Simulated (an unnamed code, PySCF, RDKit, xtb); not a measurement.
# Isomers of C6H8OS, a sample narrowed down, part 2 of 3

A sample of isomers of C6H8OS is drawn. Aim: find which of them has the lowest free energy at 298.15 K, then its properties. The sample is small against all isomers, and the most stable one of this formula need not be in it.

xtb, the unnamed code and PySCF; isolated molecules. Earlier steps stand in the parts before.

**6. Ranking at PBE0-D3(BJ)/def2-SVP**

```
label     spin  r2SCAN-D4/def2-SVP (kcal/mol)  PBE0-D3(BJ)/def2-SVP, relaxed (kcal/mol)  time
c263a  singlet                            0.0                                       0.0  14 s
c517a  singlet                            4.6                                       3.4  55 s
c670b  singlet                            5.0                                       4.7  22 s
c505a  singlet                            5.3                                       5.7  49 s
c501a  singlet                           11.2                                      10.4  37 s
c947a  singlet                           17.5                                      18.9  26 s
```

c263a: Bond lengths: C1–C2 1.516 Å, C2–C3 1.526 Å, C3–C4 1.506 Å, C4–C5 1.506 Å, C1–C6 1.516 Å, C5–C6 1.526 Å, C1–O7 1.205 Å, C4–S8 1.625 Å, C2–H9 1.099 Å, C2–H10 1.106 Å, C3–H11 1.099 Å, C3–H12 1.107 Å, C5–H13 1.107 Å, C5–H14 1.099 Å, C6–H15 1.105 Å, C6–H16 1.099 Å. Some angles: C1–C2–C3 112.7°, C2–C1–C6 114.8°, C2–C1–O7 122.6°, C6–C1–O7 122.6°, C2–C3–C4 113.3°, C3–C4–C5 114.7°, C3–C4–S8 122.6°, C5–C4–S8 122.6°, C4–C5–C6 113.2°, C1–C6–C5 112.7°.

c517a: Bond lengths: C1–C2 1.520 Å, C2–C3 1.504 Å, C3–C4 1.342 Å, C4–C5 1.479 Å, C2–C6 1.537 Å, C5–C6 1.538 Å, C5–O7 1.203 Å, C6–S8 1.807 Å, C1–H9 1.100 Å, C1–H10 1.102 Å, C1–H11 1.101 Å, C2–H12 1.106 Å, C3–H13 1.094 Å, C4–H14 1.091 Å, C6–H15 1.105 Å, S8–H16 1.351 Å. Some angles: C1–C2–C3 114.9°, C1–C2–C6 114.6°, C3–C2–C6 102.9°, C2–C3–C4 113.5°, C3–C4–C5 110.0°, C4–C5–C6 105.8°, C4–C5–O7 127.7°, C6–C5–O7 126.5°, C2–C6–C5 105.4°, C2–C6–S8 117.3°.

c670b: Bond lengths: C1–C2 1.336 Å, C2–C3 1.502 Å, C3–C4 1.538 Å, C4–C5 1.527 Å, C2–C6 1.497 Å, C5–C6 1.526 Å, C6–O7 1.206 Å, C5–S8 1.833 Å, C1–H9 1.094 Å, C1–H10 1.093 Å, C3–H11 1.100 Å, C3–H12 1.103 Å, C4–H13 1.102 Å, C4–H14 1.100 Å, C5–H15 1.098 Å, S8–H16 1.351 Å. Some angles: C1–C2–C3 130.1°, C1–C2–C6 121.2°, C3–C2–C6 108.7°, C2–C3–C4 103.9°, C3–C4–C5 105.0°, C4–C5–C6 104.0°, C4–C5–S8 109.1°, C6–C5–S8 106.5°, C2–C6–C5 107.3°, C2–C6–O7 127.0°.

c505a: Bond lengths: C1–C2 1.472 Å, C2–C3 1.352 Å, C4–C5 1.519 Å, C1–C6 1.519 Å, C5–C6 1.521 Å, C1–O7 1.217 Å, C3–S8 1.723 Å, C4–S8 1.809 Å, C2–H9 1.094 Å, C3–H10 1.097 Å, C4–H11 1.101 Å, C4–H12 1.102 Å, C5–H13 1.102 Å, C5–H14 1.103 Å, C6–H15 1.100 Å, C6–H16 1.105 Å. Some angles: C1–C2–C3 134.1°, C2–C1–C6 123.9°, C2–C1–O7 118.0°, C6–C1–O7 118.1°, C2–C3–S8 136.9°, C4–C5–C6 114.5°, C5–C4–S8 116.3°, C1–C6–C5 120.1°, C3–S8–C4 107.0°, C1–C2–H9 110.4°.

**7. Harmonic analysis of the finalists**

The lowest few in one piece go on as finalists (c947a drops out). In this search the thermal terms come from GFN2-xTB at its own nearest minimum. The first, c263a:

Contents of start.xyz:

```xyz
16
c263a
C      0.540649     0.827012    -0.136282
C      1.038336     1.931954     0.774544
C     -0.047264     2.457433     1.709643
C     -0.678914     1.381047     2.551938
C     -0.647308     0.004445     1.943136
C     -0.618149     0.021403     0.417367
O      1.028035     0.606405    -1.216131
S     -1.342884     1.681817     4.004051
H      1.473933     2.725120     0.150779
H      1.871360     1.509408     1.365877
H      0.315244     3.266584     2.358257
H     -0.861904     2.902575     1.106352
H      0.272973    -0.483581     2.318282
H     -1.480380    -0.592196     2.339071
H     -1.544429     0.483095     0.028840
H     -0.573732    -0.989346    -0.012077
```

The run is started by

```console
$ xtb start.xyz --gfn 2 --ohess tight
```

What it wrote, shortened:

```text
[...]
         ::                     SUMMARY                     ::
         :::::::::::::::::::::::::::::::::::::::::::::::::::::
         :: total energy             -24.219819352924 Eh    ::
         :: gradient norm              0.000392652942 Eh/a0 ::
         :: HOMO-LUMO gap              1.619693430793 eV    ::
         ::.................................................::
         :: SCC energy               -24.509182397203 Eh    ::
         :: -> isotropic ES            0.032798299269 Eh    ::
         :: -> anisotropic ES         -0.000152054943 Eh    ::
         :: -> anisotropic XC          0.011302680845 Eh    ::
         :: -> dispersion             -0.012626945847 Eh    ::
         :: repulsion energy           0.289363044279 Eh    ::
         :: add. restraining           0.000000000000 Eh    ::
         :: total charge               0.000000000000 e     ::
         :::::::::::::::::::::::::::::::::::::::::::::::::::::
[...]
          | TOTAL ENERGY              -24.219819352924 Eh   |
          | TOTAL ENTHALPY            -24.085332019496 Eh   |
          | TOTAL FREE ENERGY         -24.125939449565 Eh   |
          | GRADIENT NORM               0.000392689878 Eh/α |
[...]
```

**8. Zero-point energy and free-energy terms**

As xtb prints them, at 298.15 K, with its own treatment of low modes:

```
label                   SMILES     spin  lowest mode (cm⁻¹)  zero-point (kcal/mol)  G − E (kcal/mol)
c263a           O=C1CCC(=S)CC1  singlet                  28                   79.0              58.9
c517a  C[C@@H]1C=CC(=O)[C@H]1S  singlet                 79i                   76.2              55.6
c670b       C=C1CC[C@H](S)C1=O  singlet                  60                   76.5              55.7
c505a             O=C1C=CSCCC1  singlet                 31i                   78.7              58.7
c501a               CSCc1ccoc1  singlet                  44                   77.8              56.5
```

c517a, c505a keep an imaginary mode, so the thermal terms were not taken at a true minimum.

**9. The final energy**

Single points at CCSD(T)/def2-SVP + MP2/def2-TZVPP - MP2/def2-SVP on the refined geometries decide the order.

c263a, CCSD(T)/def2-SVP:

Contents of input.yaml:

```yaml
crystal:
  periodic: [false, false, false]
  atoms:
    - {symbol: C, position_ang: [0.540649, 0.827012, -0.136282]}
    - {symbol: C, position_ang: [1.038336, 1.931954, 0.774544]}
    - {symbol: C, position_ang: [-0.047264, 2.457433, 1.709643]}
    - {symbol: C, position_ang: [-0.678914, 1.381047, 2.551938]}
    - {symbol: C, position_ang: [-0.647308, 0.004445, 1.943136]}
    - {symbol: C, position_ang: [-0.618149, 0.021403, 0.417367]}
    - {symbol: O, position_ang: [1.028035, 0.606405, -1.216131]}
    - {symbol: S, position_ang: [-1.342884, 1.681817, 4.004051]}
    - {symbol: H, position_ang: [1.473933, 2.725120, 0.150779]}
    - {symbol: H, position_ang: [1.871360, 1.509408, 1.365877]}
    - {symbol: H, position_ang: [0.315244, 3.266584, 2.358257]}
    - {symbol: H, position_ang: [-0.861904, 2.902575, 1.106352]}
    - {symbol: H, position_ang: [0.272973, -0.483581, 2.318282]}
    - {symbol: H, position_ang: [-1.480380, -0.592196, 2.339071]}
    - {symbol: H, position_ang: [-1.544429, 0.483095, 0.028840]}
    - {symbol: H, position_ang: [-0.573732, -0.989346, -0.012077]}
basis:
  gaussian:
    orbitals: def2-SVP
correlation:
  method: ccsd_t
  frozen_orbitals: {O: 1, H: 0, C: 1, S: 5}
magnetization:
  spin_polarized: false
```

The run is started by

```console
$ dft run input.yaml --threads 4 --pin off --max-ram 7830MiB --events-out events.jsonl --progress --plain --runs-dir runs
```

What it wrote, shortened:

```text
Warning: RAYON_NUM_THREADS=4 ignored (pool sized by the plan → 4); use --threads N
Functional definition: HF
  name "HF"
[...]
1581 factors; integrals over basis functions are off by at most 1.2e-3 eV
[...]
mean field -19153.81378050 eV, -703.8896735123 hartree, gradient 2.7e-6 eV, S^2 0.000000; 0 other end points of the search recorded, 0 dependent functions left out; unrestricted orbitals would lower it
12 core orbitals not correlated: weight in the atoms' cores, before any rotation towards them, 1.000 or more for the frozen orbitals, at most 0.000 for the correlated occupied ones
reference -19153.81378050 eV, -703.8896735123 hartree; 22, 22 occupied and 122, 122 virtual orbitals, 1581 factors
second order -30.41193829 eV of doubles, -0.00000000 eV of singles
cycle   1  -31.08909734 eV  change   -6.8e-1 eV  update   1.4e-1
[...]
cycle  10  -32.19050689 eV  change   -2.6e-5 eV  update   4.9e-5
perturbative correction -1.20176276 eV, -0.0441639668 hartree
Total energy: -19187.20605016 eV, -705.1168167879 hartree
```

It took 45 s on 4 threads of Arm Neoverse V1, shared host; peak memory 1.6 GiB.

**10. c263a at MP2/def2-TZVPP**

Contents of input.yaml:

```yaml
crystal:
  periodic: [false, false, false]
  atoms:
    - symbol: C
      position_ang: [0.540649, 0.827012, -0.136282]
    - symbol: C
      position_ang: [1.038336, 1.931954, 0.774544]
    - symbol: C
      position_ang: [-0.047264, 2.457433, 1.709643]
    - symbol: C
      position_ang: [-0.678914, 1.381047, 2.551938]
    - symbol: C
      position_ang: [-0.647308, 0.004445, 1.943136]
    - symbol: C
      position_ang: [-0.618149, 0.021403, 0.417367]
    - symbol: O
      position_ang: [1.028035, 0.606405, -1.216131]
    - symbol: S
      position_ang: [-1.342884, 1.681817, 4.004051]
    - symbol: H
      position_ang: [1.473933, 2.725120, 0.150779]
    - symbol: H
      position_ang: [1.871360, 1.509408, 1.365877]
    - symbol: H
      position_ang: [0.315244, 3.266584, 2.358257]
    - symbol: H
      position_ang: [-0.861904, 2.902575, 1.106352]
    - symbol: H
      position_ang: [0.272973, -0.483581, 2.318282]
    - symbol: H
      position_ang: [-1.480380, -0.592196, 2.339071]
    - symbol: H
      position_ang: [-1.544429, 0.483095, 0.028840]
    - symbol: H
      position_ang: [-0.573732, -0.989346, -0.012077]
basis:
  gaussian:
    orbitals: def2-TZVPP
correlation:
  method: mp2
  frozen_orbitals: {O: 1, H: 0, C: 1, S: 5}
```

The run is started by

```console
$ dft run input.yaml --threads 4 --pin off --max-ram 7830MiB --events-out events.jsonl --progress --plain --runs-dir runs
```

What it wrote, shortened:

```text
Warning: RAYON_NUM_THREADS=4 ignored (pool sized by the plan → 4); use --threads N
[... 2 set-up lines as earlier in the session ...]
[...]
2224 factors; integrals over basis functions are off by at most 1.3e-3 eV
[...]
mean field -19166.94654880 eV, -704.3722938454 hartree, gradient 5.3e-6 eV, S^2 0.000000; 0 other end points of the search recorded, 0 dependent functions left out; unrestricted orbitals would lower it
12 core orbitals not correlated: weight in the atoms' cores, before any rotation towards them, 1.000 or more for the frozen orbitals, at most 0.000 for the correlated occupied ones
reference -19166.94654880 eV, -704.3722938454 hartree; 22, 22 occupied and 337, 337 virtual orbitals, 2224 factors
second order -37.52049825 eV of doubles, -0.00000000 eV of singles
Total energy: -19204.46704704 eV, -705.7511467236 hartree
```

It took 14 s on 4 threads of Arm Neoverse V1, shared host; peak memory 1.6 GiB.

**11. c517a at CCSD(T)/def2-SVP**

Contents of input.yaml:

```yaml
basis:
  gaussian: {orbitals: def2-SVP}
crystal:
  periodic: [false, false, false]
  atoms:
    - {symbol: C, position_ang: [1.428646, 0.717044, -0.005660]}
    - {symbol: C, position_ang: [0.597382, 1.117647, 1.202735]}
    - {symbol: C, position_ang: [0.166929, -0.023903, 2.082961]}
    - {symbol: C, position_ang: [-1.121324, 0.043048, 2.452507]}
    - {symbol: C, position_ang: [-1.753966, 1.243686, 1.864797]}
    - {symbol: C, position_ang: [-0.732831, 1.808595, 0.863267]}
    - {symbol: O, position_ang: [-2.840672, 1.697502, 2.110969]}
    - {symbol: S, position_ang: [-0.715635, 3.607807, 0.701131]}
    - {symbol: H, position_ang: [1.674209, 1.605295, -0.606778]}
    - {symbol: H, position_ang: [0.880060, 0.008421, -0.646375]}
    - {symbol: H, position_ang: [2.373439, 0.240466, 0.297206]}
    - {symbol: H, position_ang: [1.199050, 1.810263, 1.821137]}
    - {symbol: H, position_ang: [0.868673, -0.803143, 2.395800]}
    - {symbol: H, position_ang: [-1.653776, -0.635432, 3.120381]}
    - {symbol: H, position_ang: [-1.072257, 1.455743, -0.127204]}
    - {symbol: H, position_ang: [-0.638835, 3.873528, 2.023532]}
correlation: {method: ccsd_t, frozen_orbitals: {O: 1, H: 0, C: 1, S: 5}}
```

The run is started by

```console
$ dft run input.yaml --threads 4 --pin off --max-ram 7830MiB --events-out events.jsonl --progress --plain --runs-dir runs
```

What it wrote, shortened:

```text
Warning: RAYON_NUM_THREADS=4 ignored (pool sized by the plan → 4); use --threads N
[... 2 set-up lines as earlier in the session ...]
[...]
1581 factors; integrals over basis functions are off by at most 1.4e-3 eV
[...]
mean field -19153.74114121 eV, -703.8870040675 hartree, gradient 2.5e-6 eV, S^2 0.000000; 0 other end points of the search recorded, 0 dependent functions left out; unrestricted orbitals would lower it
12 core orbitals not correlated: weight in the atoms' cores, before any rotation towards them, 1.000 or more for the frozen orbitals, at most 0.000 for the correlated occupied ones
reference -19153.74114121 eV, -703.8870040675 hartree; 22, 22 occupied and 122, 122 virtual orbitals, 1581 factors
second order -30.33618173 eV of doubles, -0.00000000 eV of singles
cycle   1  -31.06166024 eV  change   -7.3e-1 eV  update   1.4e-1
[...]
cycle  10  -32.12847296 eV  change   -1.2e-5 eV  update   2.2e-5
perturbative correction -1.19705300 eV, -0.0439908864 hartree
Total energy: -19187.06666718 eV, -705.1116945579 hartree
```

It took 47 s on 4 threads of Arm Neoverse V1, shared host; peak memory 1.6 GiB.

For c263a, c517a, c670b, c505a, c501a the log finds that unrestricted Hartree-Fock orbitals lie lower, a sign to watch the closed-shell reference there.

**12. Putting it together**

Energies in kcal/mol from c517a; G adds the thermal terms to the CCSD(T)/def2-SVP + MP2/def2-TZVPP - MP2/def2-SVP energy. The columns left of the relaxed level are at the tight-binding geometries.

```
label                   SMILES     spin  GFN2-xTB  HF/STO-3G  r2SCAN-D4/def2-SVP  PBE0-D3(BJ)/def2-SVP  HF/def2-SVP  MP2/def2-SVP  CCSD(T)/def2-SVP + MP2/def2-TZVPP - MP2/def2-SVP    G  share at equilibrium     T1
c517a  C[C@@H]1C=CC(=O)[C@H]1S  singlet       0.0        0.0                 0.0                   0.0          0.0           0.0                                               0.0  0.0                88.8 %  0.013
c670b       C=C1CC[C@H](S)C1=O  singlet       0.7        1.3                 0.4                   1.3          1.7           1.2                                               1.4  1.5                 6.7 %  0.013
c263a           O=C1CCC(=S)CC1  singlet      -7.0       -1.9                -4.6                  -3.4         -1.7          -3.4                                              -1.6  1.8                 4.5 %  0.015
c505a             O=C1C=CSCCC1  singlet       5.7        1.6                 0.8                   2.3          7.7           6.7                                               4.1  7.3               < 0.1 %  0.014
c501a               CSCc1ccoc1  singlet      -5.7       -7.1                 6.6                   6.9         13.0           9.2                                               7.8  8.7               < 0.1 %  0.012
```

Lowest found: c517a, `C[C@@H]1C=CC(=O)[C@H]1S`, a singlet. Bond lengths: C1–C2 1.520 Å, C2–C3 1.504 Å, C3–C4 1.342 Å, C4–C5 1.479 Å, C2–C6 1.537 Å, C5–C6 1.538 Å, C5–O7 1.203 Å, C6–S8 1.807 Å, C1–H9 1.100 Å, C1–H10 1.102 Å, C1–H11 1.101 Å, C2–H12 1.106 Å, C3–H13 1.094 Å, C4–H14 1.091 Å, C6–H15 1.105 Å, S8–H16 1.351 Å. Some angles: C1–C2–C3 114.9°, C1–C2–C6 114.6°, C3–C2–C6 102.9°, C2–C3–C4 113.5°, C3–C4–C5 110.0°, C4–C5–C6 105.8°, C4–C5–O7 127.7°, C6–C5–O7 126.5°, C2–C6–C5 105.4°, C2–C6–S8 117.3°.

```xyz
16

C     1.4286    0.7170   -0.0057
C     0.5974    1.1176    1.2027
C     0.1669   -0.0239    2.0830
C    -1.1213    0.0430    2.4525
C    -1.7540    1.2437    1.8648
C    -0.7328    1.8086    0.8633
O    -2.8407    1.6975    2.1110
S    -0.7156    3.6078    0.7011
H     1.6742    1.6053   -0.6068
H     0.8801    0.0084   -0.6464
H     2.3734    0.2405    0.2972
H     1.1990    1.8103    1.8211
H     0.8687   -0.8031    2.3958
H    -1.6538   -0.6354    3.1204
H    -1.0723    1.4557   -0.1272
H    -0.6388    3.8735    2.0235
```

(Continued in part 3 of 3.)
